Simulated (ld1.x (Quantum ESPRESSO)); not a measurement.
# Potentials for Zn that differ in a few settings, part 2 of 3

One potential is built and tested. Then a few of its settings are changed, to learn what that costs or gains.

ld1.x (Quantum ESPRESSO) 7.5; first potential LDA (PZ), fully relativistic. Earlier steps stand in the parts before.

## 3. Transferability test

File Zn.test.in:

```
 &input
   title='Zn', zed=30., rel=2, dft='PZ', iswitch=2,
   config='[Ar] 3d10 4s2 4p0', rel_dist='average'
 /
 &test
   file_pseudo='Zn.UPF', nconf=8,
   configts(1)='3s2 3p6 3d10 4s2 4p0',
   configts(2)='3s2 3p6 3d10 4s1 4p0',
   configts(3)='3s2 3p6 3d10 4s0 4p0',
   configts(4)='3s2 3p6 3d9 4s0 4p0',
   configts(5)='3s2 3p6 3d9 4s2 4p0',
   configts(6)='3s1 3p6 3d10 4s2 4p0',
   configts(7)='3s2 3p6 3d10 4s1 4p1',
   configts(8)='3s2 3p6 3d10 4s0 4p2'
 /
```

Started as:

```console
$ ld1.x < Zn.test.in > Zn.test.out
```

Zn.test.out, the pseudopotential blocks, each with the warnings that came before it:

```text
     Warning: n=3, l=1 expected 1 nodes, found 0
     ---------------------- Testing the pseudopotential ----------------------

     Zn
     dirac relativistic calculation

     atomic number is 30.00   valence charge is 20.00
     dft =SLA  PZ   NOGX NOGC   lsd =0 sic =0 latt =0  beta=0.20 tr2=1.0E-14
     mesh =1201 r(mesh) =  99.36527 xmin = -7.00 dx = 0.01250

     n l  j  nl             e AE (Ry)       e PS (Ry)    De AE-PS (Ry)
     1 0 0.5 3S   1( 2.00)       -9.45106       -9.45107        0.00001
     2 1 0.5 3P   1( 2.00)       -6.27020       -6.27022        0.00002
     2 1 1.5 3P   1( 4.00)       -6.04392       -6.04394        0.00002
     3 2 1.5 3D   1( 4.00)       -0.78178       -0.78179        0.00001
     3 2 2.5 3D   1( 6.00)       -0.75547       -0.75550        0.00003
     2 0 0.5 4S   1( 2.00)       -0.45755       -0.45755       -0.00000
     3 1 0.5 4P   1( 0.00)       -0.09402       -0.09402        0.00000
     3 1 1.5 4P   1( 0.00)       -0.08914       -0.08914        0.00000

     eps = 1.0E-15  iter =  6

     Etot =   -3586.762952 Ry,   -1793.381476 Ha,  -48800.396029 eV
     Etotps =  -544.486186 Ry,    -272.243093 Ha,   -7408.111956 eV

     Ekin =     505.403031 Ry,     252.701515 Ha,    6876.358542 eV
     Encl =   -1314.853198 Ry,    -657.426599 Ha,  -17889.489112 eV
     Ehrt =     402.604519 Ry,     201.302259 Ha,    5477.713535 eV
     Ecxc =    -137.640538 Ry,     -68.820269 Ha,   -1872.694920 eV
     (Ecc =      -1.121819 Ry,      -0.560910 Ha,     -15.263127 eV)

     ---------------------- End of pseudopotential test ----------------------

     ---------------------- Testing the pseudopotential ----------------------

     Zn
     [...]
     n l  j  nl             e AE (Ry)       e PS (Ry)    De AE-PS (Ry)
     1 0 0.5 3S   1( 2.00)      -10.16771      -10.16720       -0.00052
     2 1 0.5 3P   1( 2.00)       -6.98746       -6.98764        0.00017
     2 1 1.5 3P   1( 4.00)       -6.76153       -6.76171        0.00019
     3 2 1.5 3D   1( 4.00)       -1.49449       -1.49419       -0.00030
     3 2 2.5 3D   1( 6.00)       -1.46798       -1.46771       -0.00027
     2 0 0.5 4S   1( 1.00)       -1.05444       -1.05448        0.00003
     3 1 0.5 4P   1( 0.00)       -0.59448       -0.59448        0.00000
     3 1 1.5 4P   1( 0.00)       -0.58471       -0.58471        0.00000

     eps = 5.1E-15  iter = 11

     Etot =   -3586.013965 Ry,   -1793.006982 Ha,  -48790.205541 eV
     Etotps =  -543.737184 Ry,    -271.868592 Ha,   -7397.921271 eV
     dEtot_ae =       0.748987 Ry
     dEtot_ps =       0.749002 Ry,   Delta E=      -0.000014 Ry

     [...]
     ---------------------- End of pseudopotential test ----------------------

     Warning: n=2, l=1 expected 0 nodes, found 1
     ---------------------- Testing the pseudopotential ----------------------

     Zn
     [...]
     n l  j  nl             e AE (Ry)       e PS (Ry)    De AE-PS (Ry)
     1 0 0.5 3S   1( 2.00)      -10.99256      -10.99120       -0.00136
     2 1 0.5 3P   1( 2.00)       -7.81277       -7.81306        0.00029
     2 1 1.5 3P   1( 4.00)       -7.58722       -7.58753        0.00032
     3 2 1.5 3D   1( 4.00)       -2.31071       -2.30985       -0.00087
     3 2 2.5 3D   1( 6.00)       -2.28390       -2.28307       -0.00083
     2 0 0.5 4S   1( 0.00)       -1.70818       -1.70828        0.00010
     3 1 0.5 4P   1( 0.00)       -1.16365       -1.16365        0.00000
     3 1 1.5 4P   1( 0.00)       -1.14884       -1.14884        0.00000

     eps = 3.8E-16  iter = 13

     Etot =   -3584.634469 Ry,   -1792.317235 Ha,  -48771.436549 eV
     Etotps =  -542.357612 Ry,    -271.178806 Ha,   -7379.151234 eV
     dEtot_ae =       2.128483 Ry
     dEtot_ps =       2.128574 Ry,   Delta E=      -0.000091 Ry

     [...]
     ---------------------- End of pseudopotential test ----------------------

     ---------------------- Testing the pseudopotential ----------------------

     Zn
     [...]
     n l  j  nl             e AE (Ry)       e PS (Ry)    De AE-PS (Ry)
     1 0 0.5 3S   1( 2.00)      -12.53048      -12.53311        0.00263
     2 1 0.5 3P   1( 2.00)       -9.33864       -9.34434        0.00570  !
     2 1 1.5 3P   1( 4.00)       -9.10899       -9.11454        0.00554  !
     3 2 1.5 3D   1( 3.60)       -3.77029       -3.77277        0.00248
     3 2 2.5 3D   1( 5.40)       -3.74110       -3.74355        0.00245
     2 0 0.5 4S   1( 0.00)       -2.62176       -2.62123       -0.00053
     3 1 0.5 4P   1( 0.00)       -1.97028       -1.97028        0.00000
     3 1 1.5 4P   1( 0.00)       -1.94821       -1.94821        0.00000

     eps = 5.3E-15  iter =  9

     Etot =   -3581.629078 Ry,   -1790.814539 Ha,  -48730.546112 eV
     Etotps =  -539.351880 Ry,    -269.675940 Ha,   -7338.256162 eV
     dEtot_ae =       5.133874 Ry
     dEtot_ps =       5.134306 Ry,   Delta E=      -0.000432 Ry

     [...]
     ---------------------- End of pseudopotential test ----------------------

     ---------------------- Testing the pseudopotential ----------------------

     Zn
     [...]
     n l  j  nl             e AE (Ry)       e PS (Ry)    De AE-PS (Ry)
     1 0 0.5 3S   1( 2.00)      -10.71158      -10.71504        0.00345
     2 1 0.5 3P   1( 2.00)       -7.52089       -7.52338        0.00248
     2 1 1.5 3P   1( 4.00)       -7.29120       -7.29354        0.00235
     3 2 1.5 3D   1( 3.60)       -1.97452       -1.97713        0.00261
     3 2 2.5 3D   1( 5.40)       -1.94594       -1.94854        0.00259
     2 0 0.5 4S   1( 2.00)       -1.19097       -1.19079       -0.00017
     3 1 0.5 4P   1( 0.00)       -0.68475       -0.68475        0.00000
     3 1 1.5 4P   1( 0.00)       -0.67273       -0.67273        0.00000

     eps = 2.5E-15  iter = 11

     Etot =   -3585.424850 Ry,   -1792.712425 Ha,  -48782.190219 eV
     Etotps =  -543.147067 Ry,    -271.573533 Ha,   -7389.892312 eV
     dEtot_ae =       1.338102 Ry
     dEtot_ps =       1.339119 Ry,   Delta E=      -0.001017 Ry

     [...]
     ---------------------- End of pseudopotential test ----------------------

     ---------------------- Testing the pseudopotential ----------------------

     Zn
     [...]
     n l  j  nl             e AE (Ry)       e PS (Ry)    De AE-PS (Ry)
     1 0 0.5 3S   1( 1.00)      -10.80390      -10.80879        0.00489
     2 1 0.5 3P   1( 2.00)       -7.61152       -7.61938        0.00786  !
     2 1 1.5 3P   1( 4.00)       -7.38083       -7.38842        0.00759  !
     3 2 1.5 3D   1( 4.00)       -2.04500       -2.04862        0.00362
     3 2 2.5 3D   1( 6.00)       -2.01606       -2.01963        0.00357
     2 0 0.5 4S   1( 2.00)       -1.19803       -1.19764       -0.00039
     3 1 0.5 4P   1( 0.00)       -0.68773       -0.68773        0.00000
     3 1 1.5 4P   1( 0.00)       -0.67555       -0.67555        0.00000

     eps = 2.1E-15  iter = 14

     Etot =   -3576.659523 Ry,   -1788.329762 Ha,  -48662.931878 eV
     Etotps =  -534.380698 Ry,    -267.190349 Ha,   -7270.619790 eV
     dEtot_ae =      10.103429 Ry
     dEtot_ps =      10.105488 Ry,   Delta E=      -0.002059 Ry

     [...]
     ---------------------- End of pseudopotential test ----------------------

     BEWARE! Errors in PS-KS equations
     Warning: n=2, l=0 expected 1 nodes, found 2
     Warning: n=3, l=2 expected 0 nodes, found 1
     ---------------------- Testing the pseudopotential ----------------------

     Zn
     [...]
     n l  j  nl             e AE (Ry)       e PS (Ry)    De AE-PS (Ry)
     1 0 0.5 3S   1( 2.00)       -9.61372      -10.16720        0.55347  !
     2 1 0.5 3P   1( 2.00)       -6.43307       -6.98764        0.55457  !
     2 1 1.5 3P   1( 4.00)       -6.20697       -6.76171        0.55474  !
     3 2 1.5 3D   1( 4.00)       -0.94132       -1.49419        0.55287  !
     3 2 2.5 3D   1( 6.00)       -0.91488       -1.46771        0.55283  !
     2 0 0.5 4S   1( 1.00)       -0.56185       -1.05448        0.49263  !
     3 1 0.5 4P   1( 0.33)       -0.17002       -0.17002        0.00000
     3 1 1.5 4P   1( 0.67)       -0.16398       -0.16398        0.00000

     eps = 8.0E-15  iter = 27

     Etot =   -3586.382013 Ry,   -1793.191006 Ha,  -48795.213087 eV
     Etotps =  -543.903180 Ry,    -271.951590 Ha,   -7400.179753 eV
     dEtot_ae =       0.380939 Ry
     dEtot_ps =       0.583006 Ry,   Delta E=      -0.202067 Ry

     [...]
     ---------------------- End of pseudopotential test ----------------------
```

2 tests gave no usable energy difference (3s2 3p6 3d10 4s1 4p1; 3s2 3p6 3d10 4s0 4p2); the test run stopped with "negative rho".

Excitation and ionisation energies from 3s2 3p6 3d10 4s2 4p0, with the error of the potential. A star marks tests that logged a warning.

| valence configuration | charge | ΔE all-electron (eV) | error AE − PS (meV) |
| --- | --- | --- | --- |
| 3s2 3p6 3d10 4s1 4p0 | +1 | 10.190 | -0.2 |
| 3s2 3p6 3d10 4s0 4p0 * | +2 | 28.959 | -1.2 |
| 3s2 3p6 3d9 4s0 4p0 | +3 | 69.850 | -5.9 |
| 3s2 3p6 3d9 4s2 4p0 | +1 | 18.206 | -14 |
| 3s1 3p6 3d10 4s2 4p0 | +1 | 137.464 | -28 |

## 4. Scattering by logarithmic derivatives

Taken from the files of the generation run. The phase is arctan(r·u′/u) with u = r·R, unwrapped, with energies in Ry. A pole is an energy at which the radial function vanishes at the test radius. The pseudo phase is shifted by a multiple of π to meet the all-electron one at the reference energy. Levels narrower than the energy grid can be missing from the poles. The last column is the largest difference on the grid between −1 and +1 Ry.

| channel | radius (bohr) | reference (Ry) | poles AE | poles PS | window around the reference with phases within 0.05 rad (Ry) | largest difference near zero (rad) |
| --- | --- | --- | --- | --- | --- | --- |
| s | 1.95 | -0.46 | -9.42, 3.85 | -9.42, 3.84 | the whole range | 0.000 |
| p1/2 | 1.95 | -0.09 | -6.22 | -6.22 | the whole range | 0.023 |
| p3/2 | 1.95 | -0.09 | -5.99 | -5.99 | the whole range | 0.027 |
| d3/2 | 1.95 | -0.78 | -0.52 | -0.52 | the whole range | 0.000 |
| d5/2 | 1.95 | -0.76 | -0.48 | -0.48 | the whole range | 0.000 |

Phases (rad) along the scan:

| E (Ry) | p3/2 AE | p3/2 PS | d5/2 AE | d5/2 PS |
| --- | --- | --- | --- | --- |
| -11.00 | 1.409 | 1.413 | 1.419 | 1.419 |
| -10.52 | 1.405 | 1.409 | 1.415 | 1.415 |
| -10.04 | 1.400 | 1.405 | 1.412 | 1.412 |
| -9.56 | 1.395 | 1.400 | 1.408 | 1.408 |
| -9.08 | 1.389 | 1.394 | 1.404 | 1.404 |
| -8.60 | 1.383 | 1.388 | 1.400 | 1.400 |
| -8.12 | 1.375 | 1.381 | 1.395 | 1.395 |
| -7.64 | 1.366 | 1.371 | 1.390 | 1.390 |
| -7.16 | 1.353 | 1.359 | 1.384 | 1.384 |
| -6.68 | 1.329 | 1.335 | 1.378 | 1.378 |
| -6.20 | 1.159 | 1.170 | 1.371 | 1.371 |
| -5.72 | -1.734 | -1.730 | 1.363 | 1.363 |
| -5.24 | -1.778 | -1.772 | 1.354 | 1.354 |
| -4.76 | -1.799 | -1.794 | 1.343 | 1.343 |
| -4.28 | -1.817 | -1.812 | 1.331 | 1.331 |
| -3.80 | -1.836 | -1.831 | 1.316 | 1.316 |
| -3.32 | -1.858 | -1.853 | 1.298 | 1.298 |
| -2.84 | -1.883 | -1.879 | 1.274 | 1.274 |
| -2.36 | -1.915 | -1.911 | 1.240 | 1.240 |
| -1.88 | -1.956 | -1.952 | 1.183 | 1.183 |
| -1.40 | -2.010 | -2.007 | 1.048 | 1.048 |
| -0.92 | -2.088 | -2.086 | -0.037 | -0.038 |
| -0.44 | -2.208 | -2.207 | -1.604 | -1.604 |
| 0.04 | -2.407 | -2.407 | -1.783 | -1.783 |
| 0.52 | -2.765 | -2.758 | -1.874 | -1.874 |
| 1.00 | -3.326 | -3.299 | -1.958 | -1.958 |
| 1.48 | -3.858 | -3.817 | -2.061 | -2.061 |
| 1.96 | -4.181 | -4.140 | -2.213 | -2.213 |
| 2.44 | -4.363 | -4.326 | -2.470 | -2.470 |
| 2.92 | -4.474 | -4.441 | -2.929 | -2.929 |
| 3.40 | -4.549 | -4.519 | -3.547 | -3.546 |
| 3.88 | -4.603 | -4.577 | -4.005 | -4.005 |
| 4.36 | -4.645 | -4.623 | -4.260 | -4.259 |
| 4.84 | -4.679 | -4.665 | -4.405 | -4.405 |

## 5. Changed: waves 3s (bound): rcut 0.80, rcutus 1.02 bohr; 4s (bound): rcut 0.80, rcutus 1.02 bohr …

In full, the change is: waves 3s (bound): rcut 0.80, rcutus 1.02 bohr; 4s (bound): rcut 0.80, rcutus 1.02 bohr; 3p (bound): rcut 0.88, rcutus 1.10 bohr; 4p (bound, empty): rcut 0.88, rcutus 1.10 bohr; 3d (bound): rcut 0.58, rcutus 0.70 bohr; 3d channel at -0.15 Ry: rcut 0.58, rcutus 0.70 bohr; local potential all-electron potential smoothed inside 1.06 bohr (lloc = -2); augmentation BESSEL, radius 0.48 bohr.

File Zn.in:

```
 &input
   title='Zn', zed=30., rel=2, dft='PZ', iswitch=3,
   config='[Ar] 3d10 4s2 4p0', rel_dist='average',
   nld=5, rlderiv=1.20, eminld=-11.0, emaxld=5.0, deld=0.04
 /
 &inputp
   pseudotype=3, lpaw=.true., tm=.true., lloc=-2, rcloc=1.06,
   nlcc=.true., rcore=0.50,
   which_augfun='BESSEL', rmatch_augfun=0.48,
   file_pseudopw='Zn.UPF', file_wfcaegen='ae.wfc', file_wfcncgen='nc.wfc', file_beta='beta', file_chi='chi', file_wfcusgen='us.wfc'
 /
6
3S  1  0   2.00   0.00  0.80  1.02  0.0
4S  2  0   2.00   0.00  0.80  1.02  0.0
3P  2  1   6.00   0.00  0.88  1.10  0.0
4P  3  1   0.00   0.00  0.88  1.10  0.0
3D  3  2  10.00   0.00  0.58  0.70  0.0
3D  3  2   0.00  -0.15  0.58  0.70  0.0
 &test
   configts(1)='3s2 3p6 3d10 4s2 4p0'
 /
```

Started as:

```console
$ ld1.x < Zn.in > Zn.out
```

What the program wrote to Zn.out (without the banner and most projector matrices):

```text
     Program LD1 v.7.5
     [... all-electron run as in step 2 ...]


     --------------------- Generating PAW atomic setup --------------------

      Generating local potential from pseudized AE potential:
      Matching radius rcloc =   1.0600
      Enforcing V''(0)=0 (lloc=-2)

      Local pseudo, rcloc= 1.050 Estimated cut-off energy=    28.89 Ry

      Computing core charge for nlcc:

       r > 0.50 : true rho core
       r < 0.50 : rho core = a sin(br)/r    a=   6.27  b=   5.59

      Integrated core pseudo-charge :   0.67

     Fully relativistic calculation: |psi|^2

     Wfc 3S LC norm =  0.99950153 SC norm =  0.00049615 missing  0.00000232
     Speed at rcutus      1.281 a.u.,  v/c =  0.009347,  (v/c)^2 = -0.00008736

     Wfc 4S LC norm =  0.99996121 SC norm =  0.00003442 missing  0.00000436
     Speed at rcutus      0.475 a.u.,  v/c =  0.003464,  (v/c)^2 =  0.00001200

     Wfc 3P LC norm =  0.99954949 SC norm =  0.00044950 missing  0.00000100
     Speed at rcutus      0.680 a.u.,  v/c =  0.004965,  (v/c)^2 = -0.00002465

     Wfc 3P LC norm =  0.99956048 SC norm =  0.00043452 missing  0.00000501
     Speed at rcutus      0.624 a.u.,  v/c =  0.004553,  (v/c)^2 = -0.00002073

     Wfc 4P LC norm =  0.99998435 SC norm =  0.00001235 missing  0.00000330
     Speed at rcutus      0.243 a.u.,  v/c =  0.001775,  (v/c)^2 =  0.00000315

     Wfc 4P LC norm =  0.99998496 SC norm =  0.00001024 missing  0.00000480
     Speed at rcutus      0.218 a.u.,  v/c =  0.001593,  (v/c)^2 =  0.00000254

     Wfc 3D LC norm =  0.99970385 SC norm =  0.00029602 missing  0.00000013
     Speed at rcutus      3.761 a.u.,  v/c =  0.027443,  (v/c)^2 =  0.00075310

     Wfc 3D LC norm =  0.99970744 SC norm =  0.00027764 missing  0.00001492
     Speed at rcutus      3.755 a.u.,  v/c =  0.027399,  (v/c)^2 =  0.00075068
      Wfc-us  3S rcutus= 1.024  Estimated cut-off energy=    50.32 Ry
      Wfc-us  4S rcutus= 1.024  Estimated cut-off energy=    99.11 Ry
      Wfc-us  3P rcutus= 1.104  Estimated cut-off energy=    68.50 Ry
      Wfc-us  3P rcutus= 1.104  Estimated cut-off energy=    68.33 Ry
      Wfc-us  4P rcutus= 1.104  Estimated cut-off energy=   125.49 Ry
      Wfc-us  4P rcutus= 1.104  Estimated cut-off energy=   124.24 Ry
      Wfc-us  3D rcutus= 0.704  Estimated cut-off energy=   226.98 Ry
      Wfc-us  3D rcutus= 0.704  Estimated cut-off energy=   226.88 Ry
      Wfc-us  3D rcutus= 0.704  Estimated cut-off energy=   228.78 Ry
      Wfc-us  3D rcutus= 0.704  Estimated cut-off energy=   228.60 Ry

     Required augmentation: BESSEL   radius:    0.480000
     Suggested rho cutoff for augmentation: 424.28 Ry

     Estimated PAW energy = -544.488094 Ryd

     The PAW screened D coefficients
     0.37768     0.39181     0.00000     0.00000     0.00000     0.00000
     0.00000     0.00000     0.00000     0.00000
     0.39181     0.01550     0.00000     0.00000     0.00000     0.00000
     0.00000     0.00000     0.00000     0.00000
     0.00000     0.00000    -5.74784     0.00000    -0.81119     0.00000
     0.00000     0.00000     0.00000     0.00000
     0.00000     0.00000     0.00000    -5.44587     0.00000    -0.75835
     0.00000     0.00000     0.00000     0.00000
     0.00000     0.00000    -0.81119     0.00000    -0.30504     0.00000
     0.00000     0.00000     0.00000     0.00000
     0.00000     0.00000     0.00000    -0.75835     0.00000    -0.25540
     0.00000     0.00000     0.00000     0.00000
     0.00000     0.00000     0.00000     0.00000     0.00000     0.00000
    -8.72111     0.00000    -6.60876     0.00000
     0.00000     0.00000     0.00000     0.00000     0.00000     0.00000
     0.00000    -8.59773     0.00000    -6.55546
     0.00000     0.00000     0.00000     0.00000     0.00000     0.00000
    -6.60876     0.00000    -5.00842     0.00000
     0.00000     0.00000     0.00000     0.00000     0.00000     0.00000
     0.00000    -6.55546     0.00000    -4.99865

     The PAW descreened D coefficients (US)
    -6.52324    -2.20507     0.00000     0.00000     0.00000     0.00000
     0.00000     0.00000     0.00000     0.00000
    -2.20507    -0.89055     0.00000     0.00000     0.00000     0.00000
     0.00000     0.00000     0.00000     0.00000
     0.00000     0.00000    -1.12662     0.00000    -1.28366     0.00000
     0.00000     0.00000     0.00000     0.00000
     0.00000     0.00000     0.00000    -1.23540     0.00000    -1.14122
     0.00000     0.00000     0.00000     0.00000
     0.00000     0.00000    -1.28366     0.00000    -0.60804     0.00000
     0.00000     0.00000     0.00000     0.00000
     0.00000     0.00000     0.00000    -1.14122     0.00000    -0.50234
     0.00000     0.00000     0.00000     0.00000
     0.00000     0.00000     0.00000     0.00000     0.00000     0.00000
    -7.10644     0.00000    -5.35706     0.00000
     0.00000     0.00000     0.00000     0.00000     0.00000     0.00000
     0.00000    -7.02131     0.00000    -5.32689
     0.00000     0.00000     0.00000     0.00000     0.00000     0.00000
    -5.35706     0.00000    -4.03810     0.00000
     0.00000     0.00000     0.00000     0.00000     0.00000     0.00000
     0.00000    -5.32689     0.00000    -4.04127

     ------------------- End of pseudopotential generation -------------------

     [... all-electron run as in step 2 ...]


     Computing logarithmic derivative in   1.19730
     Computing logarithmic derivative in   1.19730
     Computing the partial wave expansion
     R is outside the sphere for l=    0 j= 0.50
     R is outside the sphere for l=    0 j= 0.50
     R is outside the sphere for l=    1 j= 0.50
     R is outside the sphere for l=    1 j= 0.50
     R is outside the sphere for l=    1 j= 1.50
     R is outside the sphere for l=    1 j= 1.50
     R is outside the sphere for l=    2 j= 1.50
     R is outside the sphere for l=    2 j= 1.50
     R is outside the sphere for l=    2 j= 2.50
     R is outside the sphere for l=    2 j= 2.50

     ---------------------- Testing the pseudopotential ----------------------

     Zn
     dirac relativistic calculation

     atomic number is 30.00   valence charge is 20.00
     dft = SLA  PZ   NOGX NOGC   lsd =0 sic =0 latt =0  beta=0.20 tr2=1.0E-14
     mesh =1201 r(mesh) =  99.36527 xmin = -7.00 dx = 0.01250

     n l  j  nl             e AE (Ry)       e PS (Ry)    De AE-PS (Ry)
     1 0 0.5 3S   1( 2.00)       -9.45106       -9.45110        0.00004
     2 1 0.5 3P   1( 2.00)       -6.27020       -6.27021        0.00001
     2 1 1.5 3P   1( 4.00)       -6.04392       -6.04394        0.00001
     3 2 1.5 3D   1( 4.00)       -0.78178       -0.78178       -0.00001
     3 2 2.5 3D   1( 6.00)       -0.75547       -0.75552        0.00005
     2 0 0.5 4S   1( 2.00)       -0.45755       -0.45755       -0.00000
     3 1 0.5 4P   1( 0.00)       -0.09402       -0.09402       -0.00001
     3 1 1.5 4P   1( 0.00)       -0.08914       -0.08914        0.00000

     eps = 5.0E-16  iter =  6

     Etot =   -3586.762952 Ry,   -1793.381476 Ha,  -48800.396029 eV
     Etotps =  -544.488096 Ry,    -272.244048 Ha,   -7408.137948 eV

     Ekin =     505.406631 Ry,     252.703316 Ha,    6876.407528 eV
     Encl =   -1314.860393 Ry,    -657.430197 Ha,  -17889.587008 eV
     Ehrt =     402.606435 Ry,     201.303218 Ha,    5477.739609 eV
     Ecxc =    -137.640770 Ry,     -68.820385 Ha,   -1872.698077 eV
     (Ecc =      -1.121819 Ry,      -0.560910 Ha,     -15.263127 eV)

     ---------------------- End of pseudopotential test ----------------------
```

Run time: 2.7 s. Hardware: 1 thread, shared host. This counts the later configuration tests of the new file too.

The new file went through the configuration test as well (its log is not shown).

Energies count from the reference configuration 3s2 3p6 3d10 4s2 4p0; the error is all-electron less pseudo.

```csv
valence configuration,charge,ΔE all-electron (eV),error AE − PS (meV)
3s2 3p6 3d10 4s1 4p0,+1,10.190,+0.3
3s2 3p6 3d10 4s0 4p0,+2,28.959,+1.2
3s2 3p6 3d9 4s0 4p0,+3,69.850,-0.1
3s2 3p6 3d9 4s2 4p0,+1,18.206,+1.4
3s1 3p6 3d10 4s2 4p0,+1,137.464,-0.6
3s2 3p6 3d10 4s1 4p1,0,5.183,+0.1
3s2 3p6 3d10 4s0 4p2,0,10.752,+0.1
```

Compared with the first run, the largest error in the tests that it solved is +1.4 meV (3s2 3p6 3d9 4s2 4p0).

(Continued in part 3 of 3.)
